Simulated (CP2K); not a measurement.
# TiBr2F2 (SMILES [F][Ti]([F])([Br])[Br]): a chain of runs

Aim: a geometry optimisation (PM6), then vibrational wavenumbers of TiBr2F2. 

The results are computed with CP2K 2026.2.

5 further runs of the same task are left out: 2 that didn't finish, 3 set aside as unsound or not needed.

## 1. The molecule

TiBr2F2 has 5 atoms, charge 0, and is taken as a singlet. As SMILES, `[F][Ti]([F])([Br])[Br]`. All atoms were displaced at random from a relaxed shape. The run starts from this shape.

Bond lengths: F1–Ti2 1.992 Å, Ti2–F3 1.834 Å, Ti2–Br4 2.469 Å, Ti2–Br5 2.499 Å. Angles: F1–Ti2–F3 111.4°, F1–Ti2–Br4 110.1°, F1–Ti2–Br5 109.2°, F3–Ti2–Br4 109.6°, F3–Ti2–Br5 109.2°, Br4–Ti2–Br5 107.2°.

## 2. A geometry optimisation at PM6 (run 1)

job.inp reads:

```
&FORCE_EVAL
   METHOD QS
   &DFT
      &QS
         METHOD PM6
         EPS_DEFAULT 1.0E-10
         &SE
            &COULOMB
               CUTOFF [angstrom] 50
               RC_RANGE [angstrom] 0
            &END COULOMB
            &EXCHANGE
               CUTOFF [angstrom] 50
               RC_RANGE [angstrom] 0
            &END EXCHANGE
         &END SE
      &END QS
      ! cluster boundary conditions
      &POISSON
         PERIODIC NONE
         POISSON_SOLVER ANALYTIC
      &END POISSON
      ! SCF settings
      &SCF
         SCF_GUESS ATOMIC
         EPS_SCF 1.0E-07
         MAX_SCF 100
         ADDED_MOS 2
         &DIAGONALIZATION
            ALGORITHM STANDARD
         &END DIAGONALIZATION
         &MIXING
            METHOD DIRECT_P_MIXING
            ALPHA 0.4
         &END MIXING
         &SMEAR ON
            METHOD FERMI_DIRAC
            ELECTRONIC_TEMPERATURE [K] 300
         &END SMEAR
      &END SCF
      &PRINT
         &MOMENTS
            PERIODIC F
            REFERENCE COM
            MAX_MOMENT 1
         &END MOMENTS
         &MULLIKEN OFF
         &END MULLIKEN
         &HIRSHFELD OFF
         &END HIRSHFELD
      &END PRINT
   &END DFT
   &SUBSYS
      &CELL
         ABC 15.5 15.4 15
         PERIODIC NONE
      &END CELL
      &COORD
         SCALED T
         F    0.52244303   0.43191494   0.59931710
         Ti   0.52538032   0.45128721   0.46806963
         F    0.61349316   0.39040266   0.41563397
         Br   0.38650684   0.40817104   0.40068290
         Br   0.54524852   0.60959734   0.43763957
      &END COORD
   &END SUBSYS
&END FORCE_EVAL

&MOTION
   &GEO_OPT
      OPTIMIZER LBFGS
      MAX_ITER 100
      MAX_FORCE 1.0E-04
      RMS_FORCE 6.7E-05
   &END GEO_OPT
   ! extra output
   &PRINT
      &TRAJECTORY
         &EACH
            GEO_OPT 1
         &END EACH
      &END TRAJECTORY
      &FORCES ON
         &EACH
            GEO_OPT 1
         &END EACH
      &END FORCES
      &RESTART OFF
      &END RESTART
      &RESTART_HISTORY OFF
      &END RESTART_HISTORY
   &END PRINT
&END MOTION

&GLOBAL
   PROJECT_NAME job
   RUN_TYPE GEO_OPT
   PRINT_LEVEL LOW
&END GLOBAL
```

Command:

```bash
$ OMP_NUM_THREADS=1 cp2k.psmp -i job.inp -o job.out
```

The log of the run:

```text
CP2K| version string:                                       CP2K version 2026.2
 CP2K| Input file name                                                   job.inp

 GLOBAL| Basis set file name                                           BASIS_SET
 GLOBAL| Potential file name                                           POTENTIAL
 GLOBAL| Coordinate file name                                      __STD_INPUT__
 GLOBAL| Method name                                                        CP2K
 GLOBAL| Project name                                                        job
 GLOBAL| Run type                                                        GEO_OPT
 GLOBAL| FFT library                                                       FFTW3
 GLOBAL| Diagonalization library                                       ScaLAPACK
 GLOBAL| Global print level                                                  LOW
 GLOBAL| Total number of message passing processes                             1
 GLOBAL| Number of threads for this process                                    1
 GLOBAL| CPU model name                                                  UNKNOWN

 GENERATE|  Preliminary Number of Bonds generated:                             0
 GENERATE|  Achieved consistency in connectivity generation.

                                   2008 - 2015

 SEMIEMPIRICAL|                             Coulomb Integral cutoff/taper values
 SEMIEMPIRICAL| Cutoff [a.u.]                                             94.486
 SEMIEMPIRICAL| Taper  [a.u.]                                             94.486
 SEMIEMPIRICAL| Range  [a.u.]                                              0.000

 SEMIEMPIRICAL|                            Exchange Integral cutoff/taper values
 SEMIEMPIRICAL| Cutoff [a.u.]                                             94.486
 SEMIEMPIRICAL| Taper  [a.u.]                                             94.486
 SEMIEMPIRICAL| Range  [a.u.]                                              0.000

 TOTAL NUMBERS AND MAXIMUM NUMBERS

  Total number of            - Atomic kinds:                                   3
                             - Atoms:                                          5
                             - Shell sets:                                    13
                             - Shells:                                        13
                             - Primitive Cartesian functions:                 78
                             - Cartesian basis functions:                     38
                             - Spherical basis functions:                     35

  Maximum angular momentum of the orbital basis functions:                     2

 SCF PARAMETERS         Density guess:                                    ATOMIC
                        --------------------------------------------------------
                        max_scf:                                             100
                        max_scf_history:                                       0
                        max_diis:                                              4
                        --------------------------------------------------------
                        eps_scf:                                        1.00E-07
                        eps_scf_history:                                0.00E+00
                        eps_diis:                                       1.00E-01
                        eps_eigval:                                     1.00E-05
                        --------------------------------------------------------
                        level_shift [a.u.]:                             0.000000
                        added MOs                                         2    0
                        --------------------------------------------------------
                        Mixing method:                           DIRECT_P_MIXING
                        --------------------------------------------------------
                        Smear method:                                FERMI_DIRAC
                        Electronic temperature [K]:                        300.0
                        Electronic temperature [a.u.]:                  9.50E-04
                        Accuracy threshold:                             1.00E-10
                        --------------------------------------------------------
                        No outer SCF

 *******************************************************************************
 ***                     STARTING GEOMETRY OPTIMIZATION                      ***
 ***                                 L-BFGS                                  ***
 *******************************************************************************

 L-BFGS| RUNNING THE L-BFGS-B CODE
 L-BFGS| Machine precision = 2.220D-16

 L-BFGS| N =           15    M =            5
 L-BFGS| This problem is unconstrained.

 L-BFGS| At X0         0 variables are exactly at the bounds

 --------------------------
 OPTIMIZATION STEP:      1
 --------------------------

 Extrapolation method: initial_guess

 Number of electrons:                                                         32
 Number of occupied orbitals:                                                 16
 Number of molecular orbitals:                                                18

 Number of orbital functions:                                                 35
 Number of independent orbital functions:                                     35

 SCF WAVEFUNCTION OPTIMIZATION

[... 26 lines left out ...]
  *** SCF run converged in    23 steps ***
[... 16 lines left out ...]
 SE_DIPOLE| Derivative [a.u.]       0.00000000       0.00000000       0.00000000
[... 50 lines left out ...]
 SE_DIPOLE| Moment [a.u.]          -0.30107949       0.37509057      -1.52862280
[... 53 lines left out ...]
  Heat of formation [kcal/mol]:                              -236.94343770342627
[... 23 lines left out ...]
 OPT| Convergence limit for RMS step size                           0.0015000000
[... 54 lines left out ...]
  Electronic entropic energy:                                  -0.00000000000000
[... 19 lines left out ...]
 OPT| Total energy [hartree]                                      -54.1270241250
[... 18 lines left out ...]
 OPT| RMS gradient is converged                                               NO
[... 55 lines left out ...]
 SE_DIPOLE| Moment [a.u.]           0.09988037      -0.09976515      -0.01779979
[... 24 lines left out ...]
 OPT| Convergence limit for maximum gradient                        0.0001000000
[... 49 lines left out ...]
  Total energy [eV]:                                        -1472.90410339294090
[... 23 lines left out ...]
 OPT| Maximum step size is converged                                          NO
[... 46 lines left out ...]
  *** SCF run converged in    13 steps ***
[... 16 lines left out ...]
 SE_DIPOLE| Derivative [a.u.]       0.00000000       0.00000000       0.00000000
[... 26 lines left out ...]
 OPT| Convergence limit for RMS gradient                            0.0000670000
[... 51 lines left out ...]
 SE_DIPOLE| Dipole type                                             non-periodic
[... 22 lines left out ...]
 OPT| RMS step size is converged                                              NO
[... 47 lines left out ...]
  Fermi energy:                                                -0.15533276631004
[... 24 lines left out ...]
 OPT| Convergence limit for maximum step size                       0.0030000000
[... 31 lines left out ...]
  Step     Update method      Time    Convergence         Total energy    Change
[... 29 lines left out ...]
 SE_DIPOLE| Moment [Debye]          0.34260304      -0.33674974       0.17996466
[... 24 lines left out ...]
 OPT| Maximum gradient is converged                                           NO
[... 48 lines left out ...]
  Heat of formation [kcal/mol]:                              -239.53323235357078
[... 41 lines left out ...]
  Fermi energy:                                                -0.15526542558553
[... 24 lines left out ...]
 OPT| Convergence limit for maximum step size                       0.0030000000
[... 31 lines left out ...]
  Step     Update method      Time    Convergence         Total energy    Change
[... 30 lines left out ...]
 SE_DIPOLE| Moment [Debye]          0.35548668      -0.32405814       0.25557194
[... 24 lines left out ...]
 OPT| Maximum gradient is converged                                           NO
[... 49 lines left out ...]
  Heat of formation [kcal/mol]:                              -239.54699377686725
[... 23 lines left out ...]
 OPT| Convergence limit for RMS step size                           0.0015000000
[... 46 lines left out ...]
  Electronic entropic energy:                                  -0.00000000000000
[... 19 lines left out ...]
 OPT| Total energy [hartree]                                      -54.1285380858
[... 18 lines left out ...]
 OPT| RMS gradient is converged                                               NO
[... 46 lines left out ...]
 SE_DIPOLE| Moment [a.u.]           0.12698896      -0.12129372       0.10953422
[... 24 lines left out ...]
 OPT| Convergence limit for maximum gradient                        0.0001000000
[... 45 lines left out ...]
  Total energy [eV]:                                        -1472.91265835862509
[... 23 lines left out ...]
 OPT| Maximum step size is converged                                          NO
[... 43 lines left out ...]
  *** SCF run converged in    10 steps ***
[... 16 lines left out ...]
 SE_DIPOLE| Derivative [a.u.]       0.00000000       0.00000000       0.00000000
[... 26 lines left out ...]
 OPT| Convergence limit for RMS gradient                            0.0000670000
[... 46 lines left out ...]
 SE_DIPOLE| Dipole type                                             non-periodic
[... 22 lines left out ...]
 OPT| RMS step size is converged                                             YES
[... 46 lines left out ...]
  Fermi energy:                                                -0.15514954075679
[... 1 line left out ...]
  Total energy [eV]:                                        -1472.91272181768863

  Atomic reference energy [eV]:                              1462.52449080987753
  Heat of formation [kcal/mol]:                              -239.55831702460750

 SE_DIPOLE| Dipole type                                             non-periodic
 SE_DIPOLE| Moment [a.u.]           0.12842045      -0.12075053       0.10537184
 SE_DIPOLE| Moment [Debye]          0.32641218      -0.30691720       0.26782849
 SE_DIPOLE| Derivative [a.u.]       0.00000000       0.00000000       0.00000000

 ENERGY| Total FORCE_EVAL ( QS ) energy [hartree]            -54.128548903726781

 L-BFGS| At iterate   17    f= -5.41285D+01    |proj g|=  5.72488D-05

 OPT| **************************************************************************
 OPT| Step number                                                             17
 OPT| Optimization method                                                  LBFGS
 OPT| Total energy [hartree]                                      -54.1285489037
 OPT| Effective energy change [hartree]                            -0.0000000793
 OPT| Decrease in energy                                                     YES
 OPT| Used time [s]                                                        0.022
 OPT|
 OPT| Maximum step size                                             0.0004388831
 OPT| Convergence limit for maximum step size                       0.0030000000
 OPT| Maximum step size is converged                                         YES
 OPT|
 OPT| RMS step size                                                 0.0002438501
 OPT| Convergence limit for RMS step size                           0.0015000000
 OPT| RMS step size is converged                                             YES
 OPT|
 OPT| Maximum gradient                                              0.0000572488
 OPT| Convergence limit for maximum gradient                        0.0001000000
 OPT| Maximum gradient is converged                                          YES
 OPT|
 OPT| RMS gradient                                                  0.0000306504
 OPT| Convergence limit for RMS gradient                            0.0000670000
 OPT| RMS gradient is converged                                              YES
 OPT| **************************************************************************
 OPT| Estimated peak process memory after this step [MiB]                    140

 *******************************************************************************
 ***                    GEOMETRY OPTIMIZATION COMPLETED                      ***
 *******************************************************************************

 write_final_structure: Optimization converged, writing XYZ file gladly:
  job-FINAL-1_17.xyz

 write_final_structure: Optimization converged, writing CIF file gladly:
  job-FINAL-1_17.cif

 write_final_structure: Done!

                    Reevaluating energy at the minimum

 Extrapolation method: ASPC

 Number of electrons:                                                         32
 Number of occupied orbitals:                                                 16
 Number of molecular orbitals:                                                18

 Number of orbital functions:                                                 35
 Number of independent orbital functions:                                     35

 SCF WAVEFUNCTION OPTIMIZATION

  Step     Update method      Time    Convergence         Total energy    Change
  ------------------------------------------------------------------------------
     1 P_Mix/Diag. 0.40E+00    0.0     0.00057312       -54.1285469145 -5.41E+01
     2 P_Mix/Diag. 0.40E+00    0.0     0.00038870       -54.1285475239 -6.09E-07
     3 DIIS/Diag.  0.51E-04    0.0     0.00040608       -54.1285479602 -4.36E-07
     4 DIIS/Diag.  0.27E-04    0.0     0.00006651       -54.1285488954 -9.35E-07
     5 DIIS/Diag.  0.44E-04    0.0     0.00005146       -54.1285488787  1.67E-08
     6 DIIS/Diag.  0.31E-04    0.0     0.00011244       -54.1285488920 -1.32E-08
     7 DIIS/Diag.  0.86E-06    0.0     0.00000313       -54.1285489037 -1.17E-08
     8 DIIS/Diag.  0.12E-06    0.0     0.00000036       -54.1285489037 -1.30E-11
     9 DIIS/Diag.  0.52E-07    0.0     0.00000008       -54.1285489037 -3.20E-13

  *** SCF run converged in     9 steps ***

  Core-core repulsion energy [eV]:                           1719.42425418125754
  Core Hamiltonian energy [eV]:                             -2433.45881059055228
  Two-electron integral energy [eV]:                        -1517.75633081679302
  Electronic energy [eV]:                                   -3192.33697599894867
  Electronic entropic energy:                                  -0.00000000000000
  Fermi energy:                                                -0.15514954671284

  Total energy [eV]:                                        -1472.91272181769114

  Atomic reference energy [eV]:                              1462.52449080987753
  Heat of formation [kcal/mol]:                              -239.55831702466548

 SE_DIPOLE| Dipole type                                             non-periodic
 SE_DIPOLE| Moment [a.u.]           0.12842038      -0.12075047       0.10537205
 SE_DIPOLE| Moment [Debye]          0.32641202      -0.30691706       0.26782900
 SE_DIPOLE| Derivative [a.u.]       0.00000000       0.00000000       0.00000000

 ENERGY| Total FORCE_EVAL ( QS ) energy [hartree]            -54.128548903726866

 MEMORY| Estimated peak process memory [MiB]                                 140

 -------------------------------------------------------------------------------
 -                                                                             -
 -                                T I M I N G                                  -
 -                                                                             -
 -------------------------------------------------------------------------------
 SUBROUTINE                       CALLS  ASD         SELF TIME        TOTAL TIME
                                MAXIMUM       AVERAGE  MAXIMUM  AVERAGE  MAXIMUM
 CP2K                                 1  1.0    0.002    0.002    0.574    0.574
 cp_geo_opt                           1  2.0    0.000    0.000    0.567    0.567
 geoopt_lbfgs                         1  3.0    0.000    0.000    0.567    0.567
 cp_eval_at                          21  5.0    0.003    0.003    0.559    0.559
 cp_opt_gopt_step                    17  4.0    0.002    0.002    0.548    0.548
 qs_forces                           20  6.0    0.001    0.001    0.539    0.539
 qs_energies                         21  6.9    0.001    0.001    0.499    0.499
 scf_env_do_scf                      21  7.9    0.001    0.001    0.452    0.452
 scf_env_do_scf_inner_loop          278  8.9    0.013    0.013    0.451    0.451
 qs_scf_new_mos                     278  9.9    0.002    0.002    0.302    0.302
 calculate_dm_sparse                298 10.9    0.001    0.001    0.177    0.177
 cp_dbcsr_plus_fm_fm_t              298 11.9    0.003    0.003    0.175    0.175
 rebuild_ks_matrix                  298 10.7    0.001    0.001    0.142    0.142
 build_se_fock_matrix               298 11.7    0.003    0.003    0.142    0.142
 dbcsr_multiply_generic             298 12.9    0.008    0.008    0.132    0.132
 -------------------------------------------------------------------------------

 -------------------------------------------------------------------------------
```

Wall time 0.82 s (1 thread of Arm Neoverse V1, shared host).

Step by step:

| step | energy from the first frame kept (eV) | largest force (eV/Å) |
| --- | --- | --- |
| 1 | 0.0000 | 0.8101 |
| 2 | -0.0719 | 0.8878 |
| 3 | -0.1035 | 0.2435 |
| 4 | -0.1048 | 0.2418 |
| 5 | -0.1061 | 0.1144 |
| 6 | -0.1082 | 0.0874 |
| 7 | -0.1107 | 0.1829 |
| 8 | -0.1123 | 0.1311 |
| 9 | -0.1126 | 0.0775 |
| 10 | -0.1128 | 0.0275 |
| 11 | -0.1129 | 0.0403 |
| 12 | -0.1131 | 0.0630 |
| 13 | -0.1133 | 0.0446 |
| 14 | -0.1133 | 0.0482 |
| 15 | -0.1134 | 0.0275 |
| 16 | -0.1134 | 0.0077 |
| 17 | -0.1134 | 0.0034 |
| 18 | -0.1134 | 0.0034 |

After the run. Bond lengths: F1–Ti2 1.788 Å, Ti2–F3 1.788 Å, Ti2–Br4 2.393 Å, Ti2–Br5 2.393 Å. Angles: F1–Ti2–F3 108.9°, F1–Ti2–Br4 109.0°, F1–Ti2–Br5 109.0°, F3–Ti2–Br4 109.1°, F3–Ti2–Br5 109.2°, Br4–Ti2–Br5 111.6°.

(Continued in part 2 of 2.)
